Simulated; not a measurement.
# GaC+ (singlet): from Hartree-Fock to the top rungs at distance C1–Ga2 = 2.802 Å, cc-pVDZ

An exercise on one series of results from a longer session: the logs are not shown, and one member is left open.

Computed with an electronic-structure code, Gaussian basis. Level: cc-pVDZ, core rule «outside noble gas», up to 15 orbitals frozen.

To be run: UHF; CCSD(T) on RHF; CCSD(T) on UHF; BCCD(T) on RHF; CISD; CCSDT(Q) on RHF; CCSDT(Q) on UHF; CCSDTQ on RHF; CASSCF and MRCISD+Q, 2 electrons in 2 orbitals; CASSCF and NEVPT2, 2 electrons in 2 orbitals; CASSCF and MRCISD+Q, 6 electrons in 8 orbitals; CASSCF and MRCISD+Q(relaxed), 6 electrons in 8 orbitals; CASSCF and NEVPT2, 6 electrons in 8 orbitals; Full CI.

35 further runs of the same task are left out: 9 for a known fault of the program, 19 that didn't finish, 7 set aside as unsound or not needed. Runs told in other sessions of the task aren't counted.

## The system

The geometry derives from a PBE0/def2-TZVP stationary point (not a proven minimum). One bond is set to the value named and the two fragments are kept rigid. No spin-orbit coupling is included. The filled d shell of Ga may be among the frozen orbitals whatever the setting's name suggests.

2 atoms, charge 1, spin multiplicity 1.

Atoms are counted from 1 here; the program's logs count them from 0.

No contacts short enough for the rule that draws bonds.

The first run:

in.yaml reads:

```yaml
crystal:
  periodic: [false, false, false]
  atoms:
    - {symbol: C, position_ang: [0.000000, 0.000000, 0.000000]}
    - {symbol: Ga, position_ang: [0.000000, 0.000000, 2.802000]}
basis:
  gaussian: {orbitals: cc-pVDZ}
total_charge: 1
magnetization: {spin_polarized: true, initial_magnetization: 0}
hamiltonian: {xc: hf}
output: {orbitals: {seedname: orbitals}}
```

Run with:

```bash
$ dft run in.yaml --threads 1 --pin off --events-out ev --progress --plain --max-ram 2393MiB
```

Among the steps run: UHF; CCSD(T) on RHF; CCSD(T) on UHF; BCCD(T) on RHF; CISD; CCSDT(Q) on RHF; CCSDT(Q) on UHF; CCSDTQ on RHF; CASSCF and MRCISD+Q, 2 electrons in 2 orbitals; CASSCF and NEVPT2, 2 electrons in 2 orbitals; CASSCF and MRCISD+Q, 6 electrons in 8 orbitals; CASSCF and MRCISD+Q(relaxed), 6 electrons in 8 orbitals; CASSCF and NEVPT2, 6 electrons in 8 orbitals; Full CI.

One table of the session follows, with a row left open; its other results are not shown here.

It belongs to the step «Misses and costs». 

```
       method  from FCI (meV)
          RHF         +3959.8
         RMP2         +1386.8
         CISD          +460.1
        RCCSD          +164.3
     RCCSD(T)           +74.0
      BCCD(T)           +73.0
       RCCSDT           +43.3
    RCCSDT(Q)           +21.2
      RCCSDTQ            +1.0
  CASSCF pair               ?
  MRCISD pair          +347.7
MRCISD+Q pair           -35.6
          FCI               0
```

Estimate the missing values for CASSCF pair.

The run gave: from FCI (meV): +3373.4. In the column «from FCI (meV)» it lies between RMP2 (+1386.8) and RHF (+3959.8).

Not comparable, so not listed: CASSCF and NEVPT2, 2 electrons in 2 orbitals (they don't share determinant, frozen orbitals or solution with the rows shown, or repeat one).

To keep in mind: Left out of the table: CASSCF valence, NEVPT2 valence, MRCISD valence, MRCISD+Q valence (the active space lost an orbital or holds another state than full CI finds). Left out of the table: UHF, UMP2, UCCSD, UCCSD(T), UCCSDT, UCCSDT(Q), MRCISD+Q(relaxed) valence (another determinant or state than the rows shown). MRCISD+Q pair falls below full CI: the +Q correction isn't variational, and the cores differ from full CI's. Warnings in the runs' records: large orbital response, passed over end.

Run times: 14 timed runs behind this (inputs of 2 atoms) needed 1.1 to 18 s of wall time each (median 4.4 s), on one thread of Arm Neoverse V2. Among them: BCCD(T)/cc-pVDZ, 4.2 s; CCSD(T)/cc-pVDZ (2 runs), 4.5 to 10 s each; CCSDT(Q)/cc-pVDZ (2 runs), 6 to 13 s each; CCSDTQ/cc-pVDZ, 18 s. The times give a sense of scale, and aren't a controlled comparison. The hosts were shared, so the times are rough. The program was a development build.
